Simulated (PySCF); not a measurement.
# C₆H₇FN₂: runs on many settings

Which settings matter for C₆H₇FN₂ (`N#CC/C=N/C/C=C/F`)?

Computed with PySCF 2.14.0, with density-fitted response routines of our own, on a single molecule, in the gas phase or a continuum. Atoms count from 0, in the outputs and in this text.

2 further runs of the same task are left out: 2 set aside as unsound or not needed.

## (1) The molecule as given

16 atoms, charge 0, multiplicity 1; geometry from: GFN2-xTB.

Bonds of the start (Å): N0–C1 1.14, C1–C2 1.44, C2–C3 1.50, C3–N4 1.25, N4–C5 1.43, C5–C6 1.50, C6–C7 1.32, C7–F8 1.34, C2–H9 1.10, C2–H10 1.09, C3–H11 1.10, C5–H12 1.10, C5–H13 1.10, C6–H14 1.08, C7–H15 1.08.

## (2) Shielding tensors: X3LYP/STO-3G

The job: settings as JSON, then the geometry in Å.

```
{"job": {"kind": "nmr", "xc": "X3LYP", "basis": "STO-3G", "pop": true, "grid": 4}, "charge": 0, "multiplicity": 1}
N      4.387075     0.165346    -0.461348
C      3.364831     0.532139    -0.107981
C      2.067550     0.973599     0.342665
C      1.079731    -0.150918     0.254803
N      0.027758    -0.014359    -0.409488
C     -0.922566    -1.079271    -0.501327
C     -2.287288    -0.645582    -0.060597
C     -2.586664     0.588488     0.291876
F     -3.827690     0.926933     0.680735
H      2.161178     1.302214     1.383274
H      1.729378     1.808324    -0.275473
H      1.350317    -1.071668     0.792800
H     -0.979724    -1.367888    -1.558438
H     -0.618346    -1.970617     0.076371
H     -3.045346    -1.414646    -0.043749
H     -1.907795     1.426850     0.302561
```

With the program's defaults for keys left out, this is: GIAO X3LYP/STO-3G NMR shielding, non-relativistic, gas phase.

Run with:

```bash
$ OMP_NUM_THREADS=1 python probes_run.py task.json out
```

One launch serves the whole session: the jobs run in the order shown.

The log of the run:

```text
coarse grid: 14072 points
cycle   1  E = -436.0150726759  dE =  1.683e+00  |g| = 7.117e-01  |ddm| = 5.617e+00
cycle   2  E = -435.5770169966  dE =  4.381e-01  |g| = 1.456e+00  |ddm| = 2.317e+00
cycle   3  E = -436.1672204388  dE = -5.902e-01  |g| = 1.576e-01  |ddm| = 1.579e+00
cycle   4  E = -436.1737930033  dE = -6.573e-03  |g| = 4.574e-02  |ddm| = 2.123e-01
cycle   5  E = -436.1742167185  dE = -4.237e-04  |g| = 2.446e-02  |ddm| = 7.249e-02
cycle   6  E = -436.1743894122  dE = -1.727e-04  |g| = 3.673e-03  |ddm| = 3.088e-02
cycle   7  E = -436.1743936326  dE = -4.220e-06  |g| = 9.340e-04  |ddm| = 5.560e-03
final grid: 366192 points
cycle   8  E = -436.1496132711  dE = -5.842e-06  |g| = 3.775e-03  |ddm| = 1.256e-02
cycle   9  E = -436.1496082627  dE =  5.008e-06  |g| = 5.806e-03  |ddm| = 1.090e-02
cycle  10  E = -436.1496170114  dE = -8.749e-06  |g| = 1.696e-03  |ddm| = 7.106e-03
cycle  11  E = -436.1496177607  dE = -7.494e-07  |g| = 2.207e-04  |ddm| = 1.813e-03
cycle  12  E = -436.1496177756  dE = -1.482e-08  |g| = 7.441e-05  |ddm| = 3.703e-04
cycle  13  E = -436.1496177772  dE = -1.621e-09  |g| = 2.067e-05  |ddm| = 1.100e-04
cycle  14  E = -436.1496177773  dE = -1.129e-10  |g| = 5.978e-06  |ddm| = 2.740e-05
converged SCF energy = -436.1496177773

GIAO shielding tensors (ppm)
atom      isotropic    diamagn.    paramagn.     s11        s22        s33       span
  0 N       72.569     319.749    -247.180    -48.751    -43.894    310.352    359.104
  1 C      146.417     264.116    -117.699     72.820     75.588    290.843    218.024
  2 C      206.338     244.179     -37.841    194.324    208.181    216.509     22.185
  3 C      119.360     256.155    -136.795     34.378    149.604    174.097    139.719
  4 N       12.217     318.930    -306.714   -332.067     45.900    322.817    654.884
  5 C      180.950     245.947     -64.997    164.333    174.764    203.753     39.420
  6 C      141.410     250.826    -109.416     62.526    153.199    208.504    145.978
  7 C      111.852     257.332    -145.480     45.935    128.113    161.509    115.574
  8 F      309.944     449.313    -139.369    202.033    232.181    495.619    293.587
  9 H       30.031      28.931       1.099     25.095     28.240     36.756     11.661
 10 H       29.594      29.899      -0.305     24.192     28.310     36.280     12.088
 11 H       25.985      34.299      -8.315     23.567     25.635     28.753      5.186
 12 H       29.099      30.802      -1.703     25.266     26.837     35.195      9.929
 13 H       29.693      32.602      -2.910     25.474     28.184     35.420      9.946
 14 H       28.030      29.413      -1.383     24.822     28.450     30.818      5.997
 15 H       27.500      33.472      -5.972     23.765     27.761     30.974      7.210
```

Run time: 56 s. Hardware: 1 thread, shared host.

Shifts follow as δ = σ(reference) − σ, with reference shieldings (ppm) from runs at the same level and on the same kind of geometry: 1H TMS 33.13, 13C TMS 234.1, 19F CFCl3 292.8, 15N NH3 293.9. The references are single molecules in the gas phase, so shifts against H2O, NH3, PH3, H3PO4 or CFCl3 are not on the usual liquid scales and can be off by tens of ppm. Atoms listed in one row are averaged.

| atoms | environment | σ (ppm) | δ (ppm) |
| --- | --- | --- | --- |
| C7 | alkene CH | 111.9 | 122.3 |
| C3 | C=N carbon | 119.4 | 114.8 |
| C6 | alkene CH | 141.4 | 92.7 |
| C1 | nitrile carbon | 146.4 | 87.7 |
| C5 | allylic sp3 CH2 bonded to N | 180.9 | 53.2 |
| C2 | sp3 CH2 α to a nitrile | 206.3 | 27.8 |
| H11 | hydrogen on a C=N carbon | 25.98 | 7.14 |
| H15 | hydrogen on an alkene CH | 27.50 | 5.63 |
| H14 | hydrogen on an alkene CH | 28.03 | 5.10 |
| H12, H13 | hydrogen on an allylic sp3 CH2 bonded to N | 29.40 | 3.73 |
| H9, H10 | hydrogen on an sp3 CH2 α to a nitrile | 29.81 | 3.31 |
| N4 | imine nitrogen | 12.2 | 281.7 |
| N0 | nitrile nitrogen | 72.6 | 221.4 |
| F8 | vinylic fluorine | 309.9 | -17.1 |

The run also stored atomic charges by several schemes (e):

| atoms | Mulliken | IAO | Hirshfeld | ESP fit |
| --- | --- | --- | --- | --- |
| N0 | -0.20 | -0.16 | -0.18 | -0.43 |
| C1 | 0.09 | 0.08 | 0.04 | 0.47 |
| C2 | -0.16 | -0.30 | 0.04 | -0.57 |
| C3 | 0.05 | -0.02 | 0.06 | 0.46 |
| N4 | -0.23 | -0.17 | -0.17 | -0.39 |
| C5 | -0.07 | -0.18 | 0.06 | -0.17 |
| C6 | -0.11 | -0.20 | -0.07 | -0.14 |
| C7 | 0.02 | 0.02 | 0.04 | 0.09 |
| F8 | -0.07 | -0.08 | -0.03 | -0.07 |

Mayer bond orders: N0–C1 2.90, C1–C2 1.04, C2–C3 0.97, C3–N4 1.95, N4–C5 0.99, C5–C6 0.99, C6–C7 1.83, C7–F8 1.08.

Orbitals, density, ELF and potential are computed afterwards from the orbital file.

Frontier orbitals at X3LYP/STO-3G, with the share of their density that lies nearest to each atom:

| orbital | energy (eV) | lies on |
| --- | --- | --- |
| HOMO | -4.59 | C6 34 %; F8 34 %; C7 17 % |
| LUMO | 2.16 | N4 41 %; C3 39 % |

ELF in a plane through or near 9 of the atoms.

Ten even steps from ' ' (0.00) to '@' (1.00):
```
                                                        
                                                        
                                                        
                                --==                    
                              ++@@@@::  ==++..          
                ..----..      @@@@@@**--%%%%**          
              ..--****--      ==@@@@****++####          
          ::::--++--**==  ..    ####==--**%%**          
        ::****##%%##==**==****  ..++--==::..            
      ::++%%##--%%==%%##**%%**--..++##**::              
      **######::**==##::--##****++**@@++**==..          
    ..%%%%==%%##**..++****####****@@..%%@@@@##          
    ..%%@@%%####==  ==**++::++----##++@@@@@@%%          
      ++%%##++--..  ..--..  ++%%**==..%%@@@@++          
        ----..              ++%%##--  ::##++            
                            ::--::                      
                                                        
                                                        
                                                        
                                                        
```
The map spans 13.9 Å across and 8.7 Å up, centred on the molecule. Atoms in the plane (x, y in Å): C1 (-3.4, 0.0), C2 (-2.2, 0.7), C3 (-1.0, -0.2), C5 (1.1, -1.0), C6 (2.4, -0.3), C7 (2.5, 1.0), F8 (3.6, 1.6), H14 (3.2, -0.9), H15 (1.7, 1.7).

log10 of the density (e/Å³) in the same plane.

Values, 10 rows by 14 columns:
```
-4.0 -4.0 -4.0 -4.0 -4.0 -4.0 -4.0 -4.0 -4.0 -4.0 -4.0 -4.0 -4.0 -4.0
-4.0 -4.0 -4.0 -4.0 -4.0 -4.0 -4.0 -4.0 -3.2 -3.2 -3.9 -4.0 -4.0 -4.0
-4.0 -4.0 -4.0 -3.7 -2.3 -2.1 -3.1 -2.9 -1.5 -1.4 -0.8 -1.5 -4.0 -4.0
-4.0 -4.0 -3.2 -1.9 -0.7 -0.4 -1.7 -2.1 -0.3  0.1  0.8  0.0 -3.5 -4.0
-4.0 -3.5 -1.5 -0.4  0.1  0.2 -0.4 -0.6 -0.8  0.5 -0.3 -1.4 -4.0 -4.0
-4.0 -2.2 -0.2  0.3  0.1  0.0  0.3  0.3 -0.2  1.6 -0.3 -2.0 -4.0 -4.0
-4.0 -2.2 -0.2  0.0 -1.0 -0.8 -0.4 -0.2  0.6 -0.2 -0.1 -1.8 -3.9 -4.0
-4.0 -3.5 -1.8 -1.7 -2.6 -2.2 -2.0 -0.8 -0.4 -1.5 -1.7 -2.7 -4.0 -4.0
-4.0 -4.0 -4.0 -4.0 -4.0 -4.0 -3.6 -2.4 -2.1 -3.1 -3.8 -4.0 -4.0 -4.0
-4.0 -4.0 -4.0 -4.0 -4.0 -4.0 -4.0 -4.0 -4.0 -4.0 -4.0 -4.0 -4.0 -4.0
```
The map spans 13.9 Å across and 8.7 Å up, centred on the molecule. Atoms in the plane (x, y in Å): C1 (-3.4, 0.0), C2 (-2.2, 0.7), C3 (-1.0, -0.2), C5 (1.1, -1.0), C6 (2.4, -0.3), C7 (2.5, 1.0), F8 (3.6, 1.6), H14 (3.2, -0.9), H15 (1.7, 1.7).

On the surface of density 0.002 e/bohr³ the electrostatic potential runs from -1.85 V near N0 to 1.18 V near H9.

## (3) Shielding tensors: B97-2/6-311G** in dimethylsulfoxide

Settings changed since step 2:

```diff
@@ -1,2 +1,2 @@
-{"job": {"kind": "nmr", "xc": "X3LYP", "basis": "STO-3G", "pop": true, "grid": 4}, "charge": 0, "multiplicity": 1}
+{"job": {"kind": "nmr", "xc": "B97-2", "basis": "6-311G**", "solvent": "dimethylsulfoxide", "pop": false}, "charge": 0, "multiplicity": 1}
 N      4.387075     0.165346    -0.461348
```

With the program's defaults for keys left out, this is: GIAO B97-2/6-311G** NMR shielding, non-relativistic, IEF-PCM dimethylsulfoxide.

The log of the run:

```text
coarse grid: 14072 points
cycle   1  E = -442.0270002796  dE =  1.284e+00  |g| = 6.388e-01  |ddm| = 3.391e+00
cycle   2  E = -441.8710711677  dE =  1.559e-01  |g| = 1.088e+00  |ddm| = 1.342e+00
cycle   3  E = -442.1011223492  dE = -2.301e-01  |g| = 1.850e-01  |ddm| = 8.452e-01
cycle   4  E = -442.1075888021  dE = -6.466e-03  |g| = 6.466e-02  |ddm| = 1.480e-01
cycle   5  E = -442.1083104076  dE = -7.216e-04  |g| = 1.736e-02  |ddm| = 4.701e-02
cycle   6  E = -442.1083706708  dE = -6.026e-05  |g| = 4.969e-03  |ddm| = 1.416e-02
cycle   7  E = -442.1083748074  dE = -4.137e-06  |g| = 2.337e-03  |ddm| = 4.389e-03
final grid: 138440 points
cycle   8  E = -442.0977968234  dE = -7.359e-05  |g| = 9.695e-03  |ddm| = 2.888e-02
cycle   9  E = -442.0977736547  dE =  2.317e-05  |g| = 1.483e-02  |ddm| = 1.540e-02
cycle  10  E = -442.0978104142  dE = -3.676e-05  |g| = 1.650e-03  |ddm| = 1.020e-02
cycle  11  E = -442.0978109796  dE = -5.653e-07  |g| = 5.416e-04  |ddm| = 1.282e-03
cycle  12  E = -442.0978110264  dE = -4.677e-08  |g| = 1.851e-04  |ddm| = 4.437e-04
cycle  13  E = -442.0978110325  dE = -6.147e-09  |g| = 7.444e-05  |ddm| = 1.706e-04
cycle  14  E = -442.0978110337  dE = -1.162e-09  |g| = 9.956e-06  |ddm| = 4.798e-05
cycle  15  E = -442.0978110337  dE = -1.728e-11  |g| = 4.748e-06  |ddm| = 9.714e-06
converged SCF energy = -442.0978110337

GIAO shielding tensors (ppm)
atom      isotropic    diamagn.    paramagn.     s11        s22        s33       span
  0 N       -4.262     343.693    -347.955   -162.617   -151.080    300.911    463.528
  1 C       68.669     257.653    -188.984    -43.870    -40.660    290.537    334.407
  2 C      162.902     246.606     -83.704    147.725    158.855    182.127     34.401
  3 C       33.068     256.855    -223.788    -64.141     51.284    112.060    176.200
  4 N      -92.113     327.256    -419.368   -399.131   -117.301    240.094    639.226
  5 C      129.979     245.969    -115.989    111.910    119.719    158.309     46.399
  6 C       75.248     255.446    -180.198    -20.591     93.094    153.242    173.833
  7 C       36.294     259.034    -222.740    -50.716     75.476     84.123    134.839
  8 F      315.750     463.446    -147.696    219.477    308.029    419.744    200.266
  9 H       28.424      27.218       1.206     24.479     27.795     32.999      8.520
 10 H       28.641      28.298       0.342     24.776     28.479     32.667      7.891
 11 H       24.028      32.570      -8.542     22.574     23.679     25.832      3.259
 12 H       27.266      29.989      -2.723     24.147     26.580     31.071      6.924
 13 H       27.874      31.435      -3.560     24.572     28.012     31.040      6.467
 14 H       26.258      29.296      -3.038     24.887     25.608     28.279      3.392
 15 H       25.297      32.489      -7.192     21.426     24.700     29.765      8.339
```

Run time: 77 s. Hardware: 1 thread, shared host.

This run: σ C3 33.1, C7 36.3, C1 68.7, C6 75.2, H11 24.03, H15 25.30 ppm.

[end of part 1 of 2]
